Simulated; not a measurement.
# AlF: atomisation energy in Python

Wanted for AlF: an atomisation energy.

Computed with an electronic-structure code through its Python package. Level of theory: CCSD(T)/def2-TZVP.

## (1) Starting point

Bond lengths: Al1–F2 1.810 Å.

The script holds or builds the structure itself.

## (2) The code

Contents of tae_alf.py:

```python
# -*- coding: utf-8 -*-
from collections import Counter

import dft as az


def energy(molecule, charge=0, unpaired=0):
    calc = molecule.calculation().basis(gaussian="def2-TZVP").correlation("ccsd_t")
    if charge:
        calc = calc.charge(charge)
    if unpaired:
        calc = calc.spin("collinear", total=unpaired)
    return calc.run().report["free_energy_ev"]


def main():
    mol = (
        az.Crystal.molecule()
        .atom("Al", (0.0, 0.0, 0.0))
        .atom("F", (0.0, 0.0, 1.81))
    )

    unpaired = {"Al": 1, "F": 1}
    counts = Counter(site.symbol for site in mol.cartesian_sites)
    atom_energy = {s: energy(az.Crystal.molecule().atom(s, (0, 0, 0)), 0, unpaired[s]) for s in counts}
    whole = energy(mol, 0, 0)
    for s, e in atom_energy.items():
        print(f"{s:2s} x{counts[s]}  {e:14.5f} eV")
    print(f"AlF: {whole:.5f} eV")
    split = sum(counts[s] * e for s, e in atom_energy.items()) - whole
    print(f"atomisation energy (no zero-point term): {23.060548 * split:.1f} kcal/mol, {split / sum(counts.values()):.3f} eV an atom")


if __name__ == "__main__":
    main()
```

## (3) The input behind the calls

The package turns the script's settings into the engine's input (first run):

```yaml
crystal:
  periodic: [false, false, false]
  atoms:
    - { symbol: Al, position_ang: [0.0, 0.0, 0.0] }
basis:
  gaussian:
    orbitals: def2-TZVP
magnetization:
  spin_polarized: true
  initial_magnetization: 1.0
correlation:
  method: ccsd_t
```

## (4) The run

Launch:

```sh
python tae_alf.py
```

Output:

```text
Al x1     -6583.13737 eV
F  x1     -2710.93587 eV
AlF: -9300.67879 eV
atomisation energy (no zero-point term): 152.3 kcal/mol, 3.303 eV an atom
```

Run time: 2.2 s. Hardware: 1 thread of Arm Neoverse V1, shared host; peak memory 0.19 GiB.

## (5) Inputs of later runs

The engine's inputs for the other runs:

Run 2, against run 1:

```diff
@@ -4 +4 @@
-    - { symbol: Al, position_ang: [0.0, 0.0, 0.0] }
+    - { symbol: F, position_ang: [0.0, 0.0, 0.0] }
```

Run 3, against run 1:

```diff
@@ -4,0 +5 @@
+    - { symbol: F, position_ang: [0.0, 0.0, 1.81] }
@@ -8,3 +8,0 @@
-magnetization:
-  spin_polarized: true
-  initial_magnetization: 1.0
```

## (6) What each run gave

From the records of these 3 runs:

```tsv
run	system	unpaired or total moment	energy (eV)	<S²>	iterations in all	CPU time (s)
1	Al	1	-6583.1374	0.77	93	0.4
2	F	1	-2710.9359	0.75	76	0.52
3	AlF	not set	-9300.6788	0.00	21	0.74
```

Totals carry meaning only in balanced differences at one level of theory.

## (7) Results

```
                         quantity           value
atomisation energy, no zero point  152.3 kcal/mol
                    runs compared               3
```

What this shows: Zero-point motion and spin-orbit terms of the atoms are left out, and both would lower it. 152.3 kcal/mol from the electronic energies, without the zero-point term. The geometry is a force-field or estimated start, not a minimum of this method, and the basis set is short of its limit. All parts are taken at fixed geometry, without zero-point energy. The spin state was assumed, and another may lie lower.
